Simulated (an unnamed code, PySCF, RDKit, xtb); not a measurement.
# Solving LiSiCF, step by step, part 2 of 2

Only the formula LiSiCF is given. Aim: find the structure of lowest free energy at 400 K, then its properties.

xtb, the unnamed code and PySCF; isolated molecules. The steps go on from the part before.

### Step 13. Frequencies after a tight-binding relaxation (GFN2-xTB)

Input file start.xyz:

```xyz
4
c320a
C      0.522982     2.316929     0.646423
F      1.372526    -0.345073    -0.924262
Li    -1.347308     2.306474     1.116141
Si     0.631133     0.839861    -0.132823
```

On the command line:

```sh
$ xtb start.xyz --gfn 2 --ohess tight
```

The program printed (excerpt; [...] marks lines left out):

```text
* xtb version 6.7.1
[...]
          :  # basis functions                  22          :
[...]
          :  # electrons                        16          :
[...]
          :  Hamiltonian                  GFN2-xTB          :
[...]
          :  net charge                          0          :
          :  unpaired electrons                  0          :
[...]
   *** convergence criteria satisfied after 15 iterations ***
[...]
   *** GEOMETRY OPTIMIZATION CONVERGED AFTER 12 ITERATIONS ***
[...]
   *** convergence criteria satisfied after 3 iterations ***
[...]
         ::                     SUMMARY                     ::
         :::::::::::::::::::::::::::::::::::::::::::::::::::::
         :: total energy              -8.762325535535 Eh    ::
         :: gradient norm              0.000034163366 Eh/a0 ::
         :: HOMO-LUMO gap              2.032661025274 eV    ::
         ::.................................................::
         :: SCC energy                -8.825973050308 Eh    ::
         :: -> isotropic ES            0.031817587167 Eh    ::
         :: -> anisotropic ES          0.012947661722 Eh    ::
         :: -> anisotropic XC         -0.019386132872 Eh    ::
         :: -> dispersion             -0.001775471109 Eh    ::
         :: repulsion energy           0.063647514773 Eh    ::
         :: add. restraining           0.000000000000 Eh    ::
         :: total charge              -0.000000000000 e     ::
         :::::::::::::::::::::::::::::::::::::::::::::::::::::
[...]
         8        2.0000           -0.2822307              -7.6799 (HOMO)
         9                         -0.2075317              -5.6472 (LUMO)
[...]
     #   Z          covCN         q      C6AA      α(0)
     1   6          1.653    -0.385    44.364    10.810
     2   9          0.705    -0.261    11.894     4.072
     3   3          1.396     0.324    38.067    18.663
     4  14          2.222     0.323   186.497    29.272
[...]
molecular dipole:
                 x           y           z       tot (Debye)
 q only:       -1.393       0.408       0.561
   full:       -1.874      -0.497       0.223       4.960
molecular quadrupole (traceless):
[...]
          | TOTAL ENERGY               -8.762325535535 Eh   |
          | TOTAL ENTHALPY             -8.749409466029 Eh   |
          | TOTAL FREE ENERGY          -8.782871975339 Eh   |
          | GRADIENT NORM               0.000033990410 Eh/α |
[...]
```

### Step 14. Electronic excitations (TD-CAM-B3LYP/def2-SVPD)

An in-house driver calls PySCF's response routines at TD-CAM-B3LYP/def2-SVPD; it has no typed input.

The program printed:

```text
coarse grid: 4872 points
cycle   1  E = -434.4221582991  dE =  2.636e-01  |g| = 6.942e-01  |ddm| = 2.309e+00
cycle   2  E = -434.0726647678  dE =  3.495e-01  |g| = 1.175e+00  |ddm| = 1.854e+00
cycle   3  E = -434.5417813925  dE = -4.691e-01  |g| = 2.539e-01  |ddm| = 1.447e+00
cycle   4  E = -434.5581932901  dE = -1.641e-02  |g| = 4.452e-02  |ddm| = 2.100e-01
cycle   5  E = -434.5588699725  dE = -6.767e-04  |g| = 1.429e-02  |ddm| = 7.010e-02
cycle   6  E = -434.5590180198  dE = -1.480e-04  |g| = 6.891e-03  |ddm| = 3.290e-02
cycle   7  E = -434.5590716172  dE = -5.360e-05  |g| = 2.121e-03  |ddm| = 2.065e-02
cycle   8  E = -434.5590845870  dE = -1.297e-05  |g| = 5.885e-04  |ddm| = 1.340e-02
cycle   9  E = -434.5590855030  dE = -9.160e-07  |g| = 1.312e-04  |ddm| = 3.278e-03
final grid: 45592 points
cycle  10  E = -434.6106745375  dE = -1.298e-05  |g| = 3.357e-03  |ddm| = 1.693e-02
cycle  11  E = -434.6106648406  dE =  9.697e-06  |g| = 6.719e-03  |ddm| = 8.992e-03
cycle  12  E = -434.6106782902  dE = -1.345e-05  |g| = 5.302e-04  |ddm| = 6.314e-03
cycle  13  E = -434.6106784896  dE = -1.994e-07  |g| = 3.086e-04  |ddm| = 1.124e-03
cycle  14  E = -434.6106785670  dE = -7.734e-08  |g| = 1.439e-04  |ddm| = 5.680e-04
cycle  15  E = -434.6106785980  dE = -3.103e-08  |g| = 4.694e-05  |ddm| = 4.596e-04
cycle  16  E = -434.6106786050  dE = -6.986e-09  |g| = 1.428e-05  |ddm| = 3.059e-04
cycle  17  E = -434.6106786054  dE = -3.599e-10  |g| = 4.658e-06  |ddm| = 6.495e-05
converged SCF energy = -434.6106786054

Static polarisability (au): isotropic 62.179, principal 56.569 56.675 73.293

Singlet excitations
state   eV       nm        f      main configurations
  1   1.5951    777.3   0.01276   H->L 0.86, H->L+1 0.10
  2   2.3557    526.3   0.02011   H-1->L 0.79, H-1->L+1 0.10
  3   3.7990    326.4   0.01277   H->L+1 0.84, H->L 0.10
  4   3.9872    311.0   0.04854   H-2->L 0.67, H->L+4 0.19
  5   4.3630    284.2   0.03893   H-1->L+1 0.83, H-1->L 0.10
  6   4.5873    270.3   0.01506   H->L+2 0.61, H->L+7 0.18
  7   4.9102    252.5   0.01642   H->L+4 0.39, H-1->L+2 0.29, H-1->L+7 0.14
  8   4.9195    252.0   0.00246   H-1->L+4 0.95

Triplet excitations (Tamm-Dancoff, eV): 0.9626 1.3476 2.5924
```

The roots found:

```
excited state  energy (eV)  strength
            1        1.595    0.0128
            2        2.356    0.0201
            3        3.799    0.0128
            4        3.987    0.0485
            5        4.363    0.0389
            6        4.587    0.0151
            7        4.910    0.0164
            8        4.920    0.0025
```

### Step 15. NMR shieldings (GIAO PBE0/pcSseg-1)

An in-house driver calls PySCF's response routines at GIAO PBE0/pcSseg-1; it has no typed input.

The program printed:

```text
coarse grid: 4872 points
cycle   1  E = -434.3457317240  dE =  3.643e-01  |g| = 8.149e-01  |ddm| = 1.992e+00
cycle   2  E = -433.3166292617  dE =  1.029e+00  |g| = 1.678e+00  |ddm| = 2.503e+00
cycle   3  E = -434.4455057709  dE = -1.129e+00  |g| = 5.658e-01  |ddm| = 2.350e+00
cycle   4  E = -434.5289242784  dE = -8.342e-02  |g| = 7.478e-02  |ddm| = 4.325e-01
cycle   5  E = -434.5305246846  dE = -1.600e-03  |g| = 3.141e-02  |ddm| = 1.456e-01
cycle   6  E = -434.5308311575  dE = -3.065e-04  |g| = 1.467e-02  |ddm| = 4.746e-02
cycle   7  E = -434.5308996459  dE = -6.849e-05  |g| = 4.409e-03  |ddm| = 1.182e-02
cycle   8  E = -434.5309067416  dE = -7.096e-06  |g| = 9.763e-04  |ddm| = 5.140e-03
final grid: 45592 points
cycle   9  E = -434.5499030123  dE = -2.593e-05  |g| = 4.468e-03  |ddm| = 1.498e-02
cycle  10  E = -434.5498652511  dE =  3.776e-05  |g| = 1.161e-02  |ddm| = 1.363e-02
cycle  11  E = -434.5499075242  dE = -4.227e-05  |g| = 2.205e-03  |ddm| = 1.256e-02
cycle  12  E = -434.5499089410  dE = -1.417e-06  |g| = 4.278e-04  |ddm| = 2.348e-03
cycle  13  E = -434.5499089795  dE = -3.846e-08  |g| = 1.560e-04  |ddm| = 4.237e-04
cycle  14  E = -434.5499089894  dE = -9.884e-09  |g| = 3.712e-05  |ddm| = 2.444e-04
cycle  15  E = -434.5499089907  dE = -1.310e-09  |g| = 1.079e-05  |ddm| = 1.197e-04
cycle  16  E = -434.5499089907  dE = -6.025e-11  |g| = 3.324e-06  |ddm| = 2.418e-05
converged SCF energy = -434.5499089907

GIAO shielding tensors (ppm)
atom      isotropic    diamagn.    paramagn.     s11        s22        s33       span
  0 C       38.953     263.503    -224.549    -86.903     31.474    172.290    259.193
  1 F      265.469     473.028    -207.559    117.340    157.911    521.156    403.817
  2 Li      89.615      99.449      -9.834     78.930     83.890    106.023     27.093
  3 Si     506.571     882.326    -375.755    252.626    320.829    946.257    693.631
```

Isotropic shieldings (absolute, not shifts):

```
atoms  shielding (ppm)
   C1             39.0
   F2            265.5
  Li3             89.6
  Si4            506.6
```

### Step 16. The cation at the same geometry (PBE0/def2-TZVPD)

Input file input.yaml:

```yaml
basis:
  gaussian:
    orbitals: def2-TZVPD
crystal:
  periodic: [false, false, false]
  atoms:
    - {symbol: C, position_ang: [0.522982, 2.316929, 0.646423]}
    - {symbol: F, position_ang: [1.372526, -0.345073, -0.924262]}
    - {symbol: Li, position_ang: [-1.347308, 2.306474, 1.116141]}
    - {symbol: Si, position_ang: [0.631133, 0.839861, -0.132823]}
total_charge: 1
magnetization:
  spin_polarized: true
  initial_magnetization: 1
hamiltonian:
  xc: {name: PBE0}
```

On the command line:

```sh
$ dft run input.yaml --threads 2 --pin off --max-ram 4350MiB --events-out events.jsonl --progress --plain --runs-dir runs
```

The program printed:

```text
Warning: RAYON_NUM_THREADS=2 ignored (pool sized by the plan → 2); use --threads N
[... 2 set-up lines as earlier in the session ...]
  parameter a = 0.25
  parameter kappa = 0.804
  parameter beta = 0.06672455060314922
  exchange = (1 - a)*pbe_x(kappa = kappa, mu = beta*pi^2/3) + a*exact_x
  correlation = pbe_c(beta = beta)
832 factors; their error is unknown
mean field evaluation 1: about -11804.3421 eV, gradient 6.5e1 eV
mean field evaluation 2: about -11765.7088 eV, gradient 1.1e2 eV
mean field evaluation 4: about -11819.3041 eV, gradient 8.1e0 eV
mean field evaluation 8: about -11819.6861 eV, gradient 1.7e-1 eV
mean field evaluation 16: about -11819.7078 eV, gradient 2.1e-2 eV
mean field evaluation 32: about -11819.7079 eV, gradient 2.2e-5 eV
mean field -11819.70789321 eV, -434.3662533898 hartree, gradient 2.2e-5 eV, S^2 0.800713; 4 other end points of the search recorded, 0 dependent functions left out
reference -11819.70792725 eV, -434.3662546407 hartree; 16, 15 occupied and 121, 122 virtual orbitals, 832 factors
Total energy: -11819.70792725 eV, -434.3662546407 hartree
```

Run time: 6 s. Hardware: 2 threads of Arm Neoverse V2, shared host.

Difference from the parent: 7.78 eV.

### Step 17. The anion at the same geometry (PBE0/def2-TZVPD)

Input file input.yaml:

```yaml
crystal:
  periodic: [false, false, false]
  atoms:
    - symbol: C
      position_ang: [0.522982, 2.316929, 0.646423]
    - symbol: F
      position_ang: [1.372526, -0.345073, -0.924262]
    - symbol: Li
      position_ang: [-1.347308, 2.306474, 1.116141]
    - symbol: Si
      position_ang: [0.631133, 0.839861, -0.132823]
basis:
  gaussian:
    orbitals: def2-TZVPD
total_charge: -1
magnetization:
  spin_polarized: true
  initial_magnetization: 1
hamiltonian:
  xc: pbe0
scf:
  lower_state_search: off
```

On the command line:

```sh
$ dft run input.yaml --threads 2 --pin off --max-ram 4350MiB --events-out events.jsonl --progress --plain --runs-dir runs
```

The program printed (excerpt; [...] marks lines left out):

```text
Warning: RAYON_NUM_THREADS=2 ignored (pool sized by the plan → 2); use --threads N
[... 2 set-up lines as earlier in the session ...]
[...]
832 factors; their error is unknown
[...]
mean field -11828.32338340 eV, -434.6828668143 hartree, gradient 7.8e-6 eV, S^2 0.776874; 0 other end points of the search recorded, 0 dependent functions left out
reference -11828.32342071 eV, -434.6828681855 hartree; 17, 16 occupied and 120, 121 virtual orbitals, 832 factors
Total energy: -11828.32342071 eV, -434.6828681855 hartree
Checks for a lower state left out: stability, starts, cluster_reference, orbital_swaps, neighbouring_geometries, increment
```

Wall time 1.8 s (2 threads of Arm Neoverse V2, shared host).

Parent less the species with the added electron: 0.84 eV.

### Step 18. The triplet at the same geometry (PBE0/def2-TZVPD)

Input file input.yaml:

```yaml
crystal:
  periodic: [false, false, false]
  atoms:
    - {symbol: C, position_ang: [0.522982, 2.316929, 0.646423]}
    - {symbol: F, position_ang: [1.372526, -0.345073, -0.924262]}
    - {symbol: Li, position_ang: [-1.347308, 2.306474, 1.116141]}
    - {symbol: Si, position_ang: [0.631133, 0.839861, -0.132823]}
basis:
  gaussian:
    orbitals: def2-TZVPD
magnetization:
  spin_polarized: true
  initial_magnetization: 2
hamiltonian:
  xc: {name: PBE0}
```

On the command line:

```sh
$ dft run input.yaml --threads 2 --pin off --max-ram 4350MiB --events-out events.jsonl --progress --plain --runs-dir runs
```

The program printed (excerpt; [...] marks lines left out):

```text
Warning: RAYON_NUM_THREADS=2 ignored (pool sized by the plan → 2); use --threads N
[... 7 set-up lines as earlier in the session ...]
832 factors; their error is unknown
mean field evaluation 1: about -11817.3336 eV, gradient 4.2e1 eV
mean field evaluation 2: about -11783.1363 eV, gradient 6.8e1 eV
mean field evaluation 4: about -11826.1209 eV, gradient 9.9e0 eV
mean field evaluation 8: about -11826.4369 eV, gradient 1.8e-1 eV
mean field evaluation 16: about -11826.4554 eV, gradient 8.9e-4 eV
mean field evaluation 32: about -11826.3586 eV, gradient 5.5e-1 eV
mean field -11826.45542352 eV, -434.6142205549 hartree, gradient 1.6e-5 eV, S^2 2.010229; 4 other end points of the search recorded, 0 dependent functions left out
reference -11826.45546939 eV, -434.6142222408 hartree; 17, 15 occupied and 120, 122 virtual orbitals, 832 factors
Total energy: -11826.45546939 eV, -434.6142222408 hartree
```

It took 6.6 s on 2 threads of Arm Neoverse V2, shared host.

It lies 1.03 eV above the singlet.

### Step 19. Stability of the closed-shell solution (PBE0/def2-SVP)

Input file job.py:

```python
# F[Si]1=[C+][Li-]1
from pyscf import gto, dft

mol = gto.M(
    atom=[
    ('C', (0.522982, 2.316929, 0.646423)),
    ('F', (1.372526, -0.345073, -0.924262)),
    ('Li', (-1.347308, 2.306474, 1.116141)),
    ('Si', (0.631133, 0.839861, -0.132823)),
],
    max_memory=3100,
    basis='def2-svp',
    spin=0,
    verbose=3,
    charge=0,
)

calc0 = dft.RKS(mol)
calc0.xc = 'pbe0'
calc0 = calc0.density_fit(auxbasis='def2-universal-jkfit')
calc0.max_cycle = 100
calc0.grids.level = 3
calc0.kernel()
if not calc0.converged:
    calc0 = calc0.newton().run(calc0.mo_coeff, calc0.mo_occ)

energy = calc0.e_tot
print('Final energy', energy)
mo_i, mo_e, stable_i, stable_e = calc0.stability(internal=True, external=True, return_status=True)
print('stable: internal', stable_i, 'external', stable_e)
```

On the command line:

```sh
$ OMP_NUM_THREADS=2 python job.py
```

The program printed:

```text
converged SCF energy = -434.368502641993
Final energy -434.3685026419935
<class 'pyscf.df.df_jk.DFRKS'> wavefunction is stable in the internal stability analysis
<class 'pyscf.df.df_jk.DFRKS'> wavefunction is stable in the real -> complex stability analysis
<class 'pyscf.df.df_jk.DFRKS'> wavefunction is stable in the RHF/RKS -> UHF/UKS stability analysis
stable: internal True external True
```

### Step 20. What came out

This closing draws on all 2 parts.

| quantity | value |
| --- | --- |
| lowest structure found | [F][Si]1[Li][C]1 ‡, singlet, Cs |
| next finalist | [F][C]1[Li][Si]1 ‡, singlet, 3.7 kcal/mol higher in G |
| share at equilibrium, among the finalists | 99.1 % |
| funnel | 14 starts, 5 minima at GFN2-xTB, 7 screening runs, 4 relaxed, 2 ranked |
| harmonic wavenumbers, lowest and highest (r2SCAN-D4/def2-TZVP) | 118 and 1139 cm⁻¹ |
| rotational constants, same geometry | 1.506, 0.1362, 0.1249 cm⁻¹ |
| dipole moment (PBE0/def2-TZVPD) | 5.64 D |
| HOMO energy (PBE0/def2-TZVPD) | -5.75 eV |
| LUMO energy (PBE0/def2-TZVPD) | -2.29 eV |
| HOMO–LUMO gap (PBE0/def2-TZVPD) | 3.46 eV |
| lowest excitation (TD-CAM-B3LYP/def2-SVPD) | 1.60 eV (f = 0.013) |
| strongest of the states computed, same level | 3.99 eV (f = 0.049) |
| lowest triplet excitation, same level, Tamm-Dancoff | 0.96 eV |
| vertical ionisation energy | 7.78 eV |
| vertical electron affinity | 0.84 eV |
| vertical triplet less singlet | +1.03 eV |

In words: `[F][Si]1[Li][C]1` ‡ comes out lowest. The margin, 3.7 kcal/mol, is modest. GFN2-xTB and r2SCAN-D4/def2-SVP already put its bonding pattern lowest among the structures in one piece; HF/STO-3G, r2SCAN-D4/def2-TZVP, HF/def2-TZVPP and MP2/def2-TZVPP favour the singlet [F][C]1[Li][Si]1 ‡. A large T1 diagnostic among the finalists warns that one reference determinant may not suffice. It concerns: the winner. Lowest found is not proven lowest: the search is finite, and each finalist counts with one conformer. Bonds to the alkali or alkaline-earth atom are largely ionic, and its place along soft bends is ill-defined.

‡ marks the bonded skeleton alone, with all bonds drawn single: no Lewis structure was assigned that passes a check against the bond lengths.
